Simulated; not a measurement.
# C3H7GeN: geometry optimisation

Aim: relax C3H7GeN at this level.

Program: an electronic-structure code. Level of theory: RKS PBE-D4/def2-SVP. These are calculated values, not measurements.

**1. The starting structure**

SMILES `[CH3][GeH]([CH3])[C]#N`, 12 atoms, charge 0, spin multiplicity 1.

Atoms are counted from 1 here; the program's logs count them from 0.

Bond lengths: C1–Ge2 1.959 Å, C1–H6 1.106 Å, C1–H7 1.107 Å, C1–H8 1.107 Å, Ge2–C3 1.959 Å, Ge2–C4 1.947 Å, Ge2–H9 1.551 Å, C3–H10 1.107 Å, C3–H11 1.107 Å, C3–H12 1.106 Å, C4–N5 1.174 Å. Angles: Ge2–C1–H6 110.5°, Ge2–C1–H7 109.8°, Ge2–C1–H8 109.7°, H6–C1–H7 109.1°, H6–C1–H8 108.9°, H7–C1–H8 108.9°, C1–Ge2–C3 112.8°, C1–Ge2–C4 106.6°, C1–Ge2–H9 112.1°, C3–Ge2–C4 107.1°, C3–Ge2–H9 112.0°, C4–Ge2–H9 105.7°, Ge2–C3–H10 109.8°, Ge2–C3–H11 109.6°, Ge2–C3–H12 110.5°, H10–C3–H11 108.8°, H10–C3–H12 109.0°, H11–C3–H12 109.1° and more.

Geometry (Å):

```xyz
12
C3H7GeN
C    -1.65475   -0.46318   -0.25870
Ge    0.00168    0.19406    0.55474
C     1.59447   -0.72634   -0.11844
C     0.16465    2.06664    0.04802
N     0.25339    3.18773   -0.28858
H    -2.52224    0.11746    0.10765
H    -1.79935   -1.53086   -0.00321
H    -1.59421   -0.36297   -1.35950
H    -0.06418    0.18330    2.10446
H     1.64721   -0.62616   -1.21961
H     1.54043   -1.80163    0.14066
H     2.51011   -0.29325    0.32642
```

**2. Relaxation**

Input file input.yaml:

```yaml
crystal:
  periodic: [false, false, false]
  atoms:
    - { symbol: C, position_ang: [-1.654747, -0.463178, -0.258703] }
    - { symbol: Ge, position_ang: [0.001679, 0.194063, 0.554738] }
    - { symbol: C, position_ang: [1.594465, -0.726343, -0.118441] }
    - { symbol: C, position_ang: [0.164653, 2.066641, 0.048019] }
    - { symbol: "N", position_ang: [0.253393, 3.187729, -0.288581] }
    - { symbol: H, position_ang: [-2.522243, 0.11746, 0.107646] }
    - { symbol: H, position_ang: [-1.79935, -1.530862, -0.003212] }
    - { symbol: H, position_ang: [-1.594212, -0.362971, -1.3595] }
    - { symbol: H, position_ang: [-0.064183, 0.183301, 2.104464] }
    - { symbol: H, position_ang: [1.647208, -0.62616, -1.219613] }
    - { symbol: H, position_ang: [1.540431, -1.801629, 0.140662] }
    - { symbol: H, position_ang: [2.510106, -0.29325, 0.326421] }
basis:
  gaussian: { orbitals: def2-SVP }
hamiltonian:
  xc: pbe
  dispersion: d4
output:
  forces: true
relax:
  f_tol: 0.003
  max_steps: 120
```

Launch:

```console
dft run input.yaml --threads 1 --pin off --max-ram 2560MiB --backend cpu --events-out ev --progress --plain --runs-dir out
```

The log of the run:

```text
Warning: RAYON_NUM_THREADS=1 ignored (pool sized by the plan → 1); use --threads N
The last accepted step is kept in <dir> (removed where the run ends without a failure and the disk answers)
Engine: dft, aarch64-unknown-linux-gnu
Functional definition: PBE
  parameter kappa = 0.804
  parameter beta = 0.06672455060314922
  exchange = pbe_x(kappa = kappa, mu = beta*pi^2/3)
  correlation = pbe_c(beta = beta)
1403 factors; their error is unknown
mean field evaluation 1: about -61192.6260 eV, gradient 8.1e1 eV
mean field evaluation 2: about -61163.5516 eV, gradient 1.3e2 eV
mean field evaluation 4: about -61207.7310 eV, gradient 9.3e0 eV
mean field evaluation 8: about -61207.9221 eV, gradient 2.1e-1 eV
mean field evaluation 16: about -61207.8524 eV, gradient 3.4e-4 eV
mean field -61207.85241076 eV, -2249.3470879230 hartree, gradient 4.1e-5 eV, S^2 0.000000; 0 other end points of the search recorded, 0 dependent functions left out
the calculation of the forces begins
reference -61207.85244748 eV, -2249.3470892726 hartree; 32, 32 occupied and 91, 91 virtual orbitals, 1403 factors
relax step   1: F+E_penalty+E_count = -61208.08651916 eV  Δ(F+E_penalty+E_count) = +0.000e0 eV  max|allowed force component| = 2.970e-2 eV/Å  Δτ_max = 0.0000 Å  (29 SCF iters, accepted)
these checks for a lower state are left out or cut short: starts, cluster_reference, orbital_swaps, neighbouring_geometries, increment
1403 factors; their error is unknown
mean field -61207.85289529 eV, -2249.3471057290 hartree, gradient 2.6e-5 eV, S^2 0.000000; 0 other end points of the search recorded, 0 dependent functions left out
the calculation of the forces begins
reference -61207.85293204 eV, -2249.3471070796 hartree; 32, 32 occupied and 91, 91 virtual orbitals, 1403 factors
relax step   2: F+E_penalty+E_count = -61208.08677513 eV  Δ(F+E_penalty+E_count) = -2.560e-4 eV  max|allowed force component| = 1.087e-2 eV/Å  Δτ_max = 0.0095 Å  (31 SCF iters, accepted)
these checks for a lower state are left out or cut short: starts, cluster_reference, orbital_swaps, neighbouring_geometries, increment
1403 factors; their error is unknown
mean field evaluation 32: about -61207.8530 eV, gradient 2.6e-5 eV
mean field -61207.85304273 eV, -2249.3471111473 hartree, gradient 2.6e-5 eV, S^2 0.000000; 0 other end points of the search recorded, 0 dependent functions left out
the calculation of the forces begins
reference -61207.85307949 eV, -2249.3471124983 hartree; 32, 32 occupied and 91, 91 virtual orbitals, 1403 factors
relax step   3: F+E_penalty+E_count = -61208.08683862 eV  Δ(F+E_penalty+E_count) = -6.348e-5 eV  max|allowed force component| = 7.723e-3 eV/Å  Δτ_max = 0.0067 Å  (31 SCF iters, accepted)
these checks for a lower state are left out or cut short: starts, cluster_reference, orbital_swaps, neighbouring_geometries, increment
1403 factors; their error is unknown
mean field -61207.85308456 eV, -2249.3471126847 hartree, gradient 2.6e-5 eV, S^2 0.000000; 0 other end points of the search recorded, 0 dependent functions left out
the calculation of the forces begins
reference -61207.85312133 eV, -2249.3471140359 hartree; 32, 32 occupied and 91, 91 virtual orbitals, 1403 factors
relax step   4: F+E_penalty+E_count = -61208.08685865 eV  Δ(F+E_penalty+E_count) = -2.003e-5 eV  max|allowed force component| = 6.158e-3 eV/Å  Δτ_max = 0.0047 Å  (31 SCF iters, accepted)
these checks for a lower state are left out or cut short: starts, cluster_reference, orbital_swaps, neighbouring_geometries, increment
1403 factors; their error is unknown
mean field -61207.85306975 eV, -2249.3471121404 hartree, gradient 9.9e-6 eV, S^2 0.000000; 0 other end points of the search recorded, 0 dependent functions left out
the calculation of the forces begins
reference -61207.85310651 eV, -2249.3471134915 hartree; 32, 32 occupied and 91, 91 virtual orbitals, 1403 factors
relax step   5: F+E_penalty+E_count = -61208.08687040 eV  Δ(F+E_penalty+E_count) = -1.175e-5 eV  max|allowed force component| = 1.260e-2 eV/Å  Δτ_max = 0.0029 Å  (24 SCF iters, accepted)
these checks for a lower state are left out or cut short: starts, cluster_reference, orbital_swaps, neighbouring_geometries, increment
1403 factors; their error is unknown
mean field -61207.85307719 eV, -2249.3471124140 hartree, gradient 2.3e-5 eV, S^2 0.000000; 0 other end points of the search recorded, 0 dependent functions left out
the calculation of the forces begins
reference -61207.85311396 eV, -2249.3471137651 hartree; 32, 32 occupied and 91, 91 virtual orbitals, 1403 factors
relax step   6: F+E_penalty+E_count = -61208.08687189 eV  Δ(F+E_penalty+E_count) = -1.494e-6 eV  max|allowed force component| = 1.427e-3 eV/Å  Δτ_max = 0.0010 Å  (22 SCF iters, accepted)
1403 factors; their error is unknown
mean field evaluation 64: about -61207.8530 eV, gradient 1.8e-1 eV
mean field -61207.85307719 eV, -2249.3471124140 hartree, gradient 2.3e-5 eV, S^2 0.000000; 1 other end points of the search recorded, 0 dependent functions left out
the calculation of the forces begins
reference -61207.85311396 eV, -2249.3471137651 hartree; 32, 32 occupied and 91, 91 virtual orbitals, 1403 factors
Total energy: -61208.08690866 eV, -2249.3557055617 hartree
Atom 0 at    -1.660198    -0.465801    -0.260666 Å, force    -0.000149    -0.000124    -0.000103 eV/Å
Atom 1 at    -0.001463     0.191929     0.548808 Å, force     0.000106     0.000229     0.001427 eV/Å
Atom 2 at     1.596406    -0.723394    -0.120767 Å, force    -0.000086     0.000069     0.000005 eV/Å
Atom 3 at     0.168210     2.067611     0.051326 Å, force     0.000066     0.000445    -0.000320 eV/Å
Atom 4 at     0.270920     3.190525    -0.274773 Å, force    -0.000010    -0.000537     0.000328 eV/Å
Atom 5 at    -2.525441     0.121379     0.101724 Å, force     0.000028    -0.000006    -0.000041 eV/Å
Atom 6 at    -1.812541    -1.529907     0.006689 Å, force    -0.000016     0.000005     0.000084 eV/Å
Atom 7 at    -1.604625    -0.377307    -1.362792 Å, force     0.000083    -0.000005     0.000008 eV/Å
Atom 8 at    -0.069145     0.177694     2.097933 Å, force     0.000060    -0.000106    -0.001408 eV/Å
Atom 9 at     1.649759    -0.634342    -1.222956 Å, force    -0.000073    -0.000024    -0.000035 eV/Å
Atom 10 at     1.556344    -1.796484     0.151055 Å, force    -0.000010     0.000041     0.000120 eV/Å
Atom 11 at     2.508972    -0.277103     0.318319 Å, force     0.000002     0.000014    -0.000064 eV/Å
Dipole moment:    -0.072469    -0.877980     0.071486 e Å
```

It took 30 s on 1 thread of Arm Neoverse V2, shared host; peak memory 0.16 GiB.

Relaxation path:

| step | energy from step 1 (eV) | largest force component (eV/Å) |
| --- | --- | --- |
| 1 | 0.0000 | 0.0297 |
| 2 | -0.0003 | 0.0109 |
| 3 | -0.0003 | 0.0077 |
| 4 | -0.0003 | 0.0062 |
| 5 | -0.0004 | 0.0126 |
| 6 | -0.0004 | 0.0014 |

Bonds that changed most:

| bond | before (Å) | after (Å) | change (Å) |
| --- | --- | --- | --- |
| Ge2–C4 | 1.947 | 1.948 | +0.001 |
| Ge2–C3 | 1.959 | 1.959 | +0.001 |
| Ge2–H9 | 1.551 | 1.551 | -0.000 |
| C1–Ge2 | 1.959 | 1.959 | +0.000 |
| C3–H12 | 1.106 | 1.107 | +0.000 |
| C1–H7 | 1.107 | 1.108 | +0.000 |
| C1–H6 | 1.106 | 1.107 | +0.000 |
| C3–H11 | 1.107 | 1.108 | +0.000 |

**3. Outcome**

| quantity | value |
| --- | --- |
| energy gained | 0.0004 eV |
| root mean square move | 0.014 Å |
| dipole moment | 4.25 D |

What this shows: Bond lengths: C1–Ge2 1.959 Å, C1–H6 1.107 Å, C1–H7 1.108 Å, C1–H8 1.107 Å, Ge2–C3 1.959 Å, Ge2–C4 1.948 Å, Ge2–H9 1.551 Å, C3–H10 1.107 Å, C3–H11 1.108 Å, C3–H12 1.107 Å, C4–N5 1.174 Å. Angles: Ge2–C1–H6 110.4°, Ge2–C1–H7 109.8°, Ge2–C1–H8 110.0°, H6–C1–H7 108.9°, H6–C1–H8 108.8°, H7–C1–H8 108.9°, C1–Ge2–C3 113.1°, C1–Ge2–C4 106.9°, C1–Ge2–H9 111.9°, C3–Ge2–C4 106.9°, C3–Ge2–H9 111.9°, C4–Ge2–H9 105.5°, Ge2–C3–H10 110.0°, Ge2–C3–H11 109.8°, Ge2–C3–H12 110.4°, H10–C3–H11 108.9°, H10–C3–H12 108.8°, H11–C3–H12 108.9° and more. No frequencies were computed here.
